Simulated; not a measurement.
# CH5BOSi: rigid scan of one bond length in Python

How does the energy of CH5BOSi change as one bond is stretched? A script is to give a rigid scan of one bond length; the system is CH5BOSi.

Program: an electronic-structure code, driven from Python. Level of theory: r2SCAN/def2-SVP. These are calculated values, not measurements.

### Step 1. Starting point

Bond lengths: B1–Si2 1.876 Å, Si2–C3 1.830 Å, C3–O4 1.186 Å, B1–H5 1.223 Å, B1–H6 1.233 Å, Si2–H7 1.496 Å, Si2–H8 1.438 Å, C3–H9 1.123 Å. Angles: B1–Si2–C3 110.5°, B1–Si2–H7 108.9°, B1–Si2–H8 110.2°, C3–Si2–H7 109.4°, C3–Si2–H8 109.5°, H7–Si2–H8 108.2°, Si2–B1–H5 122.6°, Si2–B1–H6 122.7°, H5–B1–H6 114.7°, Si2–C3–O4 123.1°, Si2–C3–H9 121.5°, O4–C3–H9 115.0°.

The script holds or builds the structure itself.

### Step 2. The code

The input, scan.py:

```python
'''Stretching a bond of CH5BOSi, the rest held rigid.'''

from dataclasses import dataclass

import dft as az
import matplotlib.pyplot as plt
import numpy as np


@dataclass
class Options:
    basis_set: str = 'def2-SVP'
    functional: str = 'r2SCAN'


opts = Options()

GEOMETRY = '''
B    -0.79530    0.88790   -1.01000
Si    0.30510   -0.49170   -0.37270
C     0.44890   -0.40710    1.44930
O    -0.01710    0.47070    2.09590
H    -1.06160    1.02250   -2.19570
H    -1.32500    1.71600   -0.26520
H     1.66330   -0.35190   -0.98490
H    -0.23020   -1.77090   -0.75330
H     1.10040   -1.12180    2.01960
'''

ch5bosi = az.Crystal.molecule()
for line in GEOMETRY.strip().splitlines():
    symbol, *xyz = line.split()
    ch5bosi = ch5bosi.atom(symbol, [float(v) for v in xyz])

symbols = [site.symbol for site in ch5bosi.cartesian_sites]
start = np.array([site.position_ang for site in ch5bosi.cartesian_sites])
axis = (start[8] - start[2]) / np.linalg.norm(start[8] - start[2])
moving = [8]
lengths, energies = [0.988, 1.033, 1.078, 1.123, 1.168, 1.213, 1.257, 1.325], []
for length in lengths:
    xyz = start.copy()
    xyz[moving] += (length - np.linalg.norm(start[8] - start[2])) * axis
    point = az.Crystal.molecule()
    for symbol, place in zip(symbols, xyz):
        point = point.atom(symbol, place.tolist())
    calc = point.calculation().basis(gaussian=opts.basis_set).functional(opts.functional)
    rep = calc.run(threads=1).report
    energies.append(rep['free_energy_ev'])
    print(f'r = {length:6.3f} A  E = {energies[-1]:.5f} eV  <S^2> = {abs(rep["mean_field"]["state"]["spin_squared"]):.3f}')

# quartic fit about the minimum
fit = np.polynomial.Polynomial.fit(lengths, np.array(energies) - min(energies), 4).convert()
roots = [r.real for r in fit.deriv().roots() if abs(r.imag) < 1e-9 and fit.deriv(2)(r.real) > 0]
r_e = min(roots, key=lambda r: abs(r - lengths[int(np.argmin(energies))]))
print(f'minimum of the fit at {r_e:.4f} A, force constant {fit.deriv(2)(r_e):.2f} eV/A^2')
plt.figure(figsize=(4.5, 3))
plt.plot(lengths, np.array(energies) - min(energies), 'o-')
plt.xlabel('bond length (A)')
plt.ylabel('E - E(min) (eV)')
plt.tight_layout()
plt.savefig('scan.png', dpi=100)
```

### Step 3. The input behind the calls

The package turns the script's settings into the engine's input (first run):

```yaml
crystal:
  periodic: [false, false, false]
  atoms:
    - { symbol: B, position_ang: [-0.7953, 0.8879, -1.01] }
    - { symbol: Si, position_ang: [0.3051, -0.4917, -0.3727] }
    - { symbol: C, position_ang: [0.4489, -0.4071, 1.4493] }
    - { symbol: O, position_ang: [-0.0171, 0.4707, 2.0959] }
    - { symbol: H, position_ang: [-1.0616, 1.0225, -2.1957] }
    - { symbol: H, position_ang: [-1.325, 1.716, -0.2652] }
    - { symbol: H, position_ang: [1.6633, -0.3519, -0.9849] }
    - { symbol: H, position_ang: [-0.2302, -1.7709, -0.7533] }
    - { symbol: H, position_ang: [1.022225935371752, -1.0360425111438083, 1.9511691956139834] }
basis:
  gaussian:
    orbitals: def2-SVP
hamiltonian:
  xc: r2scan
```

### Step 4. The run

Started as:

```
$ python scan.py
```

The log of the run:

```text
r =  0.988 A  E = -11708.03962 eV  <S^2> = 0.000
r =  1.033 A  E = -11708.26107 eV  <S^2> = 0.000
r =  1.078 A  E = -11708.38621 eV  <S^2> = 0.000
r =  1.123 A  E = -11708.43735 eV  <S^2> = 0.000
r =  1.168 A  E = -11708.43211 eV  <S^2> = 0.000
r =  1.213 A  E = -11708.38434 eV  <S^2> = 0.000
r =  1.257 A  E = -11708.30695 eV  <S^2> = 0.000
r =  1.325 A  E = -11708.14573 eV  <S^2> = 0.000
minimum of the fit at 1.1399 A, force constant 24.99 eV/A^2
```

It took 30 s on 1 thread of Arm Neoverse V2, shared host; peak memory 0.24 GiB.

### Step 5. Inputs of later runs

The engine's inputs for some of the other runs:

Run 5, against run 1:

```diff
@@ -12 +12 @@
-    - { symbol: H, position_ang: [1.022225935371752, -1.0360425111438083, 1.9511691956139834] }
+    - { symbol: H, position_ang: [1.1266780288605327, -1.1506271791659595, 2.0426028547339397] }
```

Run 6, against run 1:

```diff
@@ -12 +12 @@
-    - { symbol: H, position_ang: [1.022225935371752, -1.0360425111438083, 1.9511691956139834] }
+    - { symbol: H, position_ang: [1.1527910522327278, -1.1792733461714975, 2.065461269513929] }
```

Run 8, against run 1:

```diff
@@ -12 +12 @@
-    - { symbol: H, position_ang: [1.022225935371752, -1.0360425111438083, 1.9511691956139834] }
+    - { symbol: H, position_ang: [1.2177834659590803, -1.250570472940836, 2.1223533240774572] }
```

### Step 6. What each run gave

The 8 runs, in the order started:

```
run  distance (Å)  energy from run 4 (eV)  SCF cycles  CPU time (s)
  1          0.99                  0.3977          19           3.6
  2          1.03                  0.1763          19           3.6
  3          1.08                  0.0511          19           3.6
  4          1.12                  0.0000          19           3.6
  5          1.17                  0.0052          19           3.6
  6          1.21                  0.0530          19           3.6
  7          1.26                  0.1304          18           3.5
  8          1.32                  0.2916          17           3.5
```

### Step 7. Summary of results

| quantity | value |
| --- | --- |
| bond length at the fit's minimum | 1.1399 Å |
| runs compared | 8 |
| range of energy | 0.398 eV |
| lowest point, distance (Å) | 1.12 |

**Reading.** The lowest point, at 1.12, lies inside the range. The ends stand 0.398 and 0.292 eV above it. The rest of the molecule is held rigid at a force-field or estimated start geometry, and the basis set is modest; single-reference methods fail as a bond breaks. The orbitals are restricted, so S² is zero by construction.
